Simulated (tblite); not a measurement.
# IPEA1-xTB run of [SiF5]− (SMILES F[Si-](F)(F)(F)F)

Aim: the vertical singlet–triplet gap of [SiF5]− at IPEA1-xTB, from 2 runs. 

The calculation is run with tblite 0.8.0.

9 further runs of the same task are left out: 9 set aside as unsound or not needed.

### 1 The structure to begin with

The species is [SiF5]− (6 atoms), meant as a singlet with charge -1. SMILES: `F[Si-](F)(F)(F)F`. The coordinates come from a GFN2-xTB relaxation.

Bond lengths: Si1–F2 1.654 Å, Si1–F3 1.654 Å, Si1–F4 1.630 Å, Si1–F5 1.628 Å, Si1–F6 1.627 Å. Angles: F2–Si1–F3 179.3°, F2–Si1–F4 89.7°, F2–Si1–F5 90.0°, F2–Si1–F6 90.3°, F3–Si1–F4 89.7°, F3–Si1–F5 89.9°, F3–Si1–F6 90.3°, F4–Si1–F5 121.8°, F4–Si1–F6 119.7°, F5–Si1–F6 118.5°.

### 2 Energy and forces at IPEA1-xTB

Contents of start.xyz:

```xyz
6

Si     0.002600     0.003150     0.000110
F     -0.006250     0.001830     1.654550
F      0.028930     0.015410    -1.653600
F      1.632090    -0.005890     0.017200
F     -0.847220     1.391470    -0.004740
F     -0.810160    -1.405960    -0.013510
```

Contents of job.py:

```python
import json
import numpy as np
from tblite.interface import Calculator
from tblite.interface import symbols_to_numbers

symbols = list(map(str, np.loadtxt("start.xyz", skiprows=2, usecols=0, dtype=str, ndmin=1)))
numbers = np.array(symbols_to_numbers(symbols))
positions = np.loadtxt("start.xyz", skiprows=2, usecols=(1, 2, 3), ndmin=2) / 0.5291772

calc = Calculator("IPEA1-xTB", numbers, positions, charge=-1, uhf=0)
calc.set("verbosity", 0)
calc.set("accuracy", 0.1)
calc.add("spin-polarization", 1.0)
res = calc.singlepoint()

print(f"total energy: {res.get('energy') * 627.5095:.8f} kcal/mol")
eps = np.atleast_2d(res.get("orbital-energies")) * 27.211386
occ = np.atleast_2d(res.get("orbital-occupations"))
filled = occ.sum(axis=0) if eps.shape[0] == 1 else occ[0]
homo = np.nonzero(filled > 0.5)[0].max()
print(f"HOMO {eps[0, homo]:.4f} eV")
if homo + 1 < eps.shape[1]:
    print(f"LUMO {eps[0, homo + 1]:.4f} eV, gap {eps[0, homo + 1] - eps[0, homo]:.4f} eV")
mu = res.get("dipole") * 2.541746
print(f"Dipole moment: {np.linalg.norm(mu):.4f} D, components " + " ".join(f"{c:.4f}" for c in mu))
q = res.get("charges")
g = res.get("gradient")
print("atom     charge      dE/dx        dE/dy        dE/dz   (Eh/bohr)")
for i, s in enumerate(symbols):
    print(f"{s:<2}{i + 1:<3} {q[i]:9.4f} {g[i, 0]:12.7f} {g[i, 1]:12.7f} {g[i, 2]:12.7f}")
print(f"gradient norm {np.linalg.norm(g):.6f} Eh/bohr")
out = {k: np.asarray(res.get(k)).tolist() for k in ("energy", "gradient", "charges", "dipole", "orbital-energies", "orbital-occupations")}
out.update(symbols=symbols, positions=(positions * 0.529177210903).tolist())
json.dump(out, open("results.json", "w"))
```

The run is started by

```console
$ python job.py
```

The program printed:

```text
total energy: -18524.04715731 kcal/mol
HOMO -8.7690 eV
LUMO 0.5204 eV, gap 9.2894 eV
Dipole moment: 0.0393 D, components 0.0201 0.0337 0.0005
atom     charge      dE/dx        dE/dy        dE/dz   (Eh/bohr)
Si1      0.4700    0.0004609    0.0009601   -0.0000621
F 2     -0.3308    0.0003605   -0.0001460   -0.0172115
F 3     -0.3307   -0.0000394    0.0000157    0.0175403
F 4     -0.2705    0.0008809   -0.0003997   -0.0000616
F 5     -0.2693   -0.0009476    0.0004441   -0.0002831
F 6     -0.2687   -0.0007153   -0.0008742    0.0000780
gradient norm 0.024669 Eh/bohr
```

Wall time 0.29 s (1 thread of Intel Xeon at 2.50GHz (Skylake/Cascade Lake), shared host).

### 3 The triplet

Contents of run.py:

```python
# IPEA1-xTB energy and gradient with ASE
import json
import numpy as np
from ase import Atoms
from tblite.ase import TBLite
from ase.units import Debye

molecule = Atoms(
    symbols=["Si", "F", "F", "F", "F", "F"],
    positions=[
        [0.002600, 0.003150, 0.000110],
        [-0.006250, 0.001830, 1.654550],
        [0.028930, 0.015410, -1.653600],
        [1.632090, -0.005890, 0.017200],
        [-0.847220, 1.391470, -0.004740],
        [-0.810160, -1.405960, -0.013510],
    ],
)
start = molecule.get_positions()

molecule.calc = TBLite(
    method="IPEA1-xTB",
    charge=-1,
    multiplicity=3,
    accuracy=0.1,
    spin_polarization=1.0,
    verbosity=0,
)
print(f"E: {molecule.get_potential_energy():.6f} eV")
print(f"Dipole: {np.linalg.norm(molecule.get_dipole_moment()) / Debye:.4f} D")
for a, q in zip(molecule, molecule.get_charges()):
    print(f"{a.symbol}{a.index + 1} {q:+.4f}")
print("Forces (eV/angstrom):")
for a, F in zip(molecule, molecule.get_forces()):
    print(f"{a.symbol:<2} {F[0]:11.6f} {F[1]:11.6f} {F[2]:11.6f}")
json.dump(dict(energy=molecule.get_potential_energy(), forces=molecule.get_forces().tolist(), dipole=molecule.get_dipole_moment().tolist(), charges=molecule.get_charges().tolist(),
               symbols=molecule.get_chemical_symbols(), start=start.tolist(), final=molecule.positions.tolist()), open("results.json", "w"))
```

The run is started by

```console
$ python run.py
```

The program printed:

```text
E: -794.319654 eV
Dipole: 0.0295 D
Si1 +0.4736
F2 -0.2973
F3 -0.2969
F4 -0.2912
F5 -0.2932
F6 -0.2951
Forces (eV/angstrom):
Si    0.018983    0.018017    0.008611
F    -0.001963   -0.002934    0.722436
F     0.013113    0.005902   -0.734945
F    -0.260883   -0.064411   -0.001244
F     0.069180   -0.295983   -0.000609
F     0.161569    0.339410    0.005751
```

Wall time 0.43 s (1 thread of Intel Xeon at 2.50GHz (Skylake/Cascade Lake), shared host).

### 4 Summary of results

Level: IPEA1-xTB.

| quantity | value |
| --- | --- |
| singlet: total energy | -29.51995 Eh |
| singlet: HOMO energy | -8.77 eV |
| singlet: LUMO energy | 0.52 eV |
| singlet: HOMO–LUMO gap | 9.29 eV |
| singlet: largest force on an atom | 0.902 eV/Å |
| triplet: total energy | -29.19071 Eh |
| triplet: largest force on an atom | 0.735 eV/Å |
| vertical energy of the triplet above the singlet | 8.959 eV |

In words: At this shape the triplet lies 8.96 eV (864 kJ/mol) above the singlet. For an anion a state so high probably lies above electron detachment. The largest force (singlet) is 0.90 eV/Å: the shape isn't a stationary point for this species at this level. Mulliken charges (singlet) run from -0.33 on F2 to +0.47 on Si1.
